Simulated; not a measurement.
**Alloy of ZnGa2O4 and ZnAl2O4 (14 of 16 Ga sites exchanged), 56 atoms**

Wanted: the relaxed alloy cell and its gap (PBEsol and HSE06).

Method: density functional theory, PAW datasets, plane waves.

## Step 1: The system as built

56 atoms (8 Zn, 14 Al, 32 O, 2 Ga); a = 8.121 Å, b = 8.121 Å, c = 8.121 Å, α = 90.00°, β = 90.00°, γ = 90.00°. All atoms were shaken off their sites by about 0.02 Å along each axis.

Steps to follow: (2) PBEsol cell relaxation at the single k point (¼, ¼, ¼), on 7 threads of Arm Neoverse-V2; (3) HSE06 single point at the Γ point alone, on 7 threads of Arm Neoverse-V2.

## Step 2: Relaxing cell and atoms with PBEsol

in.yaml

```yaml
crystal:
  lattice:
    - [8.120712, 0.000000, 0.000000]
    - [0.000000, 8.120712, 0.000000]
    - [0.000000, 0.000000, 8.120712]
  atoms:
    - { symbol: Zn, position: [0.873857, 0.373712, 0.376832] }
    - { symbol: Zn, position: [0.376697, 0.878123, 0.375393] }
    - { symbol: Zn, position: [0.375078, 0.376622, 0.879357] }
    - { symbol: Zn, position: [0.122631, 0.121338, 0.125258] }
    - { symbol: Zn, position: [0.866230, 0.873253, 0.874501] }
    - { symbol: Zn, position: [0.626289, 0.626419, 0.121763] }
    - { symbol: Zn, position: [0.627190, 0.128677, 0.624931] }
    - { symbol: Zn, position: [0.122414, 0.623542, 0.625226] }
    - { symbol: Al, position: [0.496534, 0.995847, 0.002520] }
    - { symbol: Al, position: [0.753114, 0.999049, 0.249396] }
    - { symbol: Al, position: [0.245874, 0.751570, 0.000435] }
    - { symbol: Al, position: [0.999110, 0.000317, 0.505096] }
    - { symbol: Al, position: [0.500068, 0.497748, 0.503346] }
    - { symbol: Al, position: [0.253131, 0.246269, 0.501392] }
    - { symbol: Al, position: [0.247067, 0.500340, 0.250532] }
    - { symbol: Al, position: [0.503680, 0.248055, 0.251635] }
    - { symbol: Al, position: [0.750445, 0.753047, 0.497974] }
    - { symbol: Al, position: [0.250338, 0.998348, 0.749394] }
    - { symbol: Al, position: [0.751231, 0.499224, 0.750500] }
    - { symbol: Al, position: [0.998717, 0.751098, 0.249507] }
    - { symbol: Al, position: [0.998249, 0.248046, 0.746602] }
    - { symbol: Al, position: [0.495054, 0.752703, 0.747694] }
    - { symbol: O, position: [0.515101, 0.011886, 0.235729] }
    - { symbol: O, position: [0.731852, 0.238723, 0.233521] }
    - { symbol: O, position: [0.511590, 0.235233, 0.012875] }
    - { symbol: O, position: [0.736523, 0.011369, 0.015968] }
    - { symbol: O, position: [0.012200, 0.513766, 0.237546] }
    - { symbol: O, position: [0.236945, 0.735136, 0.239958] }
    - { symbol: O, position: [0.013344, 0.735300, 0.011715] }
    - { symbol: O, position: [0.232162, 0.512026, 0.011672] }
    - { symbol: O, position: [0.013910, 0.014178, 0.737880] }
    - { symbol: O, position: [0.236913, 0.236276, 0.732624] }
    - { symbol: O, position: [0.012876, 0.232736, 0.513192] }
    - { symbol: O, position: [0.233844, 0.017081, 0.511805] }
    - { symbol: O, position: [0.261660, 0.262644, 0.264360] }
    - { symbol: O, position: [0.489269, 0.493218, 0.262041] }
    - { symbol: O, position: [0.492722, 0.263207, 0.485940] }
    - { symbol: O, position: [0.262024, 0.484261, 0.485807] }
    - { symbol: O, position: [0.512153, 0.513395, 0.737726] }
    - { symbol: O, position: [0.735705, 0.738322, 0.736679] }
    - { symbol: O, position: [0.511102, 0.738180, 0.511288] }
    - { symbol: O, position: [0.735368, 0.510742, 0.513144] }
    - { symbol: O, position: [0.765319, 0.763053, 0.261502] }
    - { symbol: O, position: [0.986982, 0.988836, 0.262109] }
    - { symbol: O, position: [0.986016, 0.763300, 0.488797] }
    - { symbol: O, position: [0.762787, 0.988675, 0.489148] }
    - { symbol: O, position: [0.766695, 0.265651, 0.761128] }
    - { symbol: O, position: [0.990230, 0.491344, 0.761254] }
    - { symbol: O, position: [0.989096, 0.266244, 0.982560] }
    - { symbol: O, position: [0.762818, 0.485363, 0.987645] }
    - { symbol: O, position: [0.265739, 0.764493, 0.759485] }
    - { symbol: O, position: [0.484401, 0.987080, 0.761692] }
    - { symbol: O, position: [0.488791, 0.764040, 0.987042] }
    - { symbol: O, position: [0.262487, 0.985265, 0.986024] }
    - { symbol: Ga, position: [0.754083, 0.246104, 0.004377] }
    - { symbol: Ga, position: [0.003426, 0.499631, 0.999365] }
  symmetry: { detect: false }
kpoints:
  mp_grid: { grid: [1, 1, 1], shift: [0.25, 0.25, 0.25] }
hamiltonian:
  xc: pbesol
scf:
  occupations: { method: fermi_dirac, width: 0.01 }
relax:
  f_tol: 0.03
  max_steps: 80
  escape_saddle: false
  adjacent_minimum: "off"
  cell: { fix: [shape] }
output:
  forces: true
  eigenvalues: true
  populations: true
```

Launch:

```bash
$ dft run in.yaml --threads 7 --pin off --max-ram 13300MiB --runs-dir r --events-out ev --progress --plain
```

From the report of the run (the log itself wasn't saved):

```csv
item,value
plane waves,10443
k points,1
bands,234
electrons,356
SCF iterations of the last step,6
free energy (eV),-59087.3254
E at zero smearing (eV),-59087.3254
Fermi energy (eV),9.799
largest force (eV/Å),0.020 on atom 56
pressure (GPa),-0.02
```

Run time: 24 s. Hardware: 7 threads of Arm Neoverse-V2, shared host; peak memory 1.2 GiB.

The walk (solves on a freshly chosen basis count as rows, and their energies jump a little):

```csv
accepted step,energy change (eV),largest force component (eV/Å),SCF cycles,pressure (GPa)
1,0.000,1.768,9,0.61
2,-0.595,0.917,6,0.02
3,-0.920,0.056,7,-0.12
4,-0.923,0.017,6,-0.03
5,-0.929,0.018,6,-0.02
```

Largest shifts, less the median shift:

```csv
atom,shift (Å),dx,dy,dz
O30,0.111,0.098,0.036,0.037
O24,0.087,0.016,-0.044,0.074
O48,0.086,-0.042,-0.055,-0.052
O29,0.083,0.029,0.069,0.036
O50,0.074,-0.034,0.044,-0.050
O36,0.072,-0.020,-0.066,0.021
Zn5,0.070,0.069,0.007,-0.012
O49,0.069,0.018,-0.066,-0.008
```

|  | before | after | change |
| --- | --- | --- | --- |
| a (Å) | 8.121 | 8.123 | +0.03 % |
| b (Å) | 8.121 | 8.123 | +0.03 % |
| c (Å) | 8.121 | 8.123 | +0.03 % |
| volume (Å³/atom) | 9.563 | 9.570 | +0.08 % |

Bond lengths by pair after relaxation (within a distance cut, which drops stretched bonds):

| pair | count | mean (Å) | spread (Å) | least | most |
| --- | --- | --- | --- | --- | --- |
| Al–O | 84 | 1.919 | 0.005 | 1.908 | 1.930 |
| Ga–O | 12 | 1.983 | 0.005 | 1.978 | 1.992 |
| O–Zn | 32 | 1.950 | 0.001 | 1.947 | 1.953 |

At the single k point (¼, ¼, ¼) the filled levels end at 7.403 eV and the empty ones begin at 12.192 eV, a spacing of 4.79 eV.

## Step 3: HSE06 single point

in.yaml

```yaml
crystal:
  lattice:
    - [8.122750, 0.000000, 0.000000]
    - [0.000000, 8.122750, 0.000000]
    - [0.000000, 0.000000, 8.122750]
  atoms:
    - { symbol: Zn, position: [0.874478, 0.374784, 0.376410] }
    - { symbol: Zn, position: [0.374510, 0.874865, 0.376676] }
    - { symbol: Zn, position: [0.374170, 0.374807, 0.872964] }
    - { symbol: Zn, position: [0.126905, 0.123532, 0.126875] }
    - { symbol: Zn, position: [0.874534, 0.874678, 0.872989] }
    - { symbol: Zn, position: [0.623507, 0.626974, 0.126783] }
    - { symbol: Zn, position: [0.623264, 0.123344, 0.623186] }
    - { symbol: Zn, position: [0.126991, 0.627085, 0.623398] }
    - { symbol: Al, position: [0.498127, 0.998373, 0.001050] }
    - { symbol: Al, position: [0.748711, 0.998371, 0.251563] }
    - { symbol: Al, position: [0.251439, 0.751703, 0.001132] }
    - { symbol: Al, position: [0.999824, 0.999955, 0.499866] }
    - { symbol: Al, position: [0.499770, 0.500009, 0.499891] }
    - { symbol: Al, position: [0.249835, 0.249965, 0.499817] }
    - { symbol: Al, position: [0.251467, 0.501211, 0.251686] }
    - { symbol: Al, position: [0.498189, 0.248943, 0.251532] }
    - { symbol: Al, position: [0.749794, 0.750026, 0.499882] }
    - { symbol: Al, position: [0.249784, 0.999994, 0.749919] }
    - { symbol: Al, position: [0.749255, 0.500468, 0.746320] }
    - { symbol: Al, position: [0.000963, 0.751638, 0.251672] }
    - { symbol: Al, position: [0.000268, 0.249436, 0.746249] }
    - { symbol: Al, position: [0.499822, 0.749984, 0.749939] }
    - { symbol: O, position: [0.512770, 0.012969, 0.237486] }
    - { symbol: O, position: [0.733608, 0.233863, 0.242568] }
    - { symbol: O, position: [0.505584, 0.233252, 0.015851] }
    - { symbol: O, position: [0.732968, 0.005883, 0.015997] }
    - { symbol: O, position: [0.015947, 0.516145, 0.243083] }
    - { symbol: O, position: [0.236728, 0.736918, 0.237257] }
    - { symbol: O, position: [0.016727, 0.744240, 0.016092] }
    - { symbol: O, position: [0.244000, 0.517024, 0.016205] }
    - { symbol: O, position: [0.013767, 0.013637, 0.735038] }
    - { symbol: O, position: [0.235888, 0.235773, 0.734673] }
    - { symbol: O, position: [0.014734, 0.235110, 0.512169] }
    - { symbol: O, position: [0.235930, 0.013980, 0.514369] }
    - { symbol: O, position: [0.263198, 0.264807, 0.264969] }
    - { symbol: O, position: [0.486610, 0.485605, 0.264618] }
    - { symbol: O, position: [0.484688, 0.263677, 0.486419] }
    - { symbol: O, position: [0.264852, 0.486206, 0.486485] }
    - { symbol: O, position: [0.513480, 0.513867, 0.735108] }
    - { symbol: O, position: [0.735671, 0.736036, 0.734760] }
    - { symbol: O, position: [0.513762, 0.736160, 0.514291] }
    - { symbol: O, position: [0.734860, 0.514945, 0.512287] }
    - { symbol: O, position: [0.764526, 0.763414, 0.264999] }
    - { symbol: O, position: [0.985348, 0.986816, 0.264643] }
    - { symbol: O, position: [0.986020, 0.764973, 0.486561] }
    - { symbol: O, position: [0.763537, 0.984863, 0.486370] }
    - { symbol: O, position: [0.764817, 0.264957, 0.755192] }
    - { symbol: O, position: [0.984899, 0.485054, 0.754868] }
    - { symbol: O, position: [0.991154, 0.258586, 0.981521] }
    - { symbol: O, position: [0.758509, 0.491249, 0.981490] }
    - { symbol: O, position: [0.264136, 0.764326, 0.764487] }
    - { symbol: O, position: [0.485614, 0.985856, 0.764086] }
    - { symbol: O, position: [0.485685, 0.763999, 0.985964] }
    - { symbol: O, position: [0.263852, 0.985825, 0.985874] }
    - { symbol: Ga, position: [0.748192, 0.248353, 0.998597] }
    - { symbol: Ga, position: [0.001465, 0.501587, 0.998705] }
kpoints:
  mp_grid: { grid: [1, 1, 1] }
hamiltonian:
  xc: hse06
scf:
  occupations: { method: fermi_dirac, width: 0.01 }
output:
  forces: true
  eigenvalues: true
  populations: true
  eigenstates: { kpoints: [[0, 0, 0]], e_range: [-6.0, 6.0], localisation: true }
```

Launch:

```bash
$ dft run in.yaml --threads 7 --pin off --max-ram 13300MiB --runs-dir r --events-out ev --progress --plain
```

The log of this run was not kept. Its report gave:

```csv
item,value
plane waves,10443
k points,1
bands,234
electrons,356
SCF iterations,14
outer exchange loops,2
free energy (eV),-59866.0281
E at zero smearing (eV),-59866.0281
Fermi energy (eV),9.165
largest force (eV/Å),0.275 on atom 25
```

Wall time 68 s (7 threads of Arm Neoverse-V2, shared host); peak memory 2.7 GiB.

Top filled level 6.289 eV, lowest empty level 12.032 eV: 5.74 eV apart at the Γ point alone.

Frontier states and how far they spread:

```
level (eV)  spin  filling  atoms sharing it  main element  its share  largest atom
     -0.39  both     2.00              17.7             O       0.88    O50 (0.11)
     -0.33  both     2.00              15.4             O       0.83    O50 (0.13)
     -0.32  both     2.00              18.0             O       0.84    O47 (0.12)
     -0.31  both     2.00              17.6             O       0.85    O48 (0.14)
      0.00  both     2.00              40.8             O       0.84             –
      0.00  both     2.00              38.0             O       0.84             –
      0.00  both     2.00              38.3             O       0.84             –
      5.74  both     0.00              47.4             O       0.55             –
```

On these atoms HSE06 leaves forces up to 0.27 eV/Å (on O25), as they were relaxed at another level of theory (and may have been on other k points).

## Step 4: Outcome

| level | time | k points | top filled to lowest empty (eV) |
| --- | --- | --- | --- |
| PBEsol, relaxation | 24 s (7 CPU threads) | (¼, ¼, ¼) | 4.79 |
| HSE06 | 68 s (7 CPU threads) | Γ | 5.74 |

| quantity | value |
| --- | --- |
| relaxation | 5 recorded steps, 0.93 eV gained |
| largest shift | 0.11 Å (O30) |
| relaxed cell | a = 8.123 Å, b = 8.123 Å, c = 8.123 Å, α = 90.00°, β = 90.00°, γ = 90.00° |
| mean bonds | Al–O 1.919, Ga–O 1.983, O–Zn 1.950 Å |

**Reading.** Relaxation gains 0.93 eV, with shifts up to 0.11 Å (O30), while the volume changes by +0.1 %. The mean lengths of the listed bonds run from Al–O 1.92 Å to Ga–O 1.98 Å. The relaxation ran on other k points, so part of any difference from the later rows can come from the mesh. With one k point the spacing samples only the states that fold onto it, so it can exceed the gap over the zone.
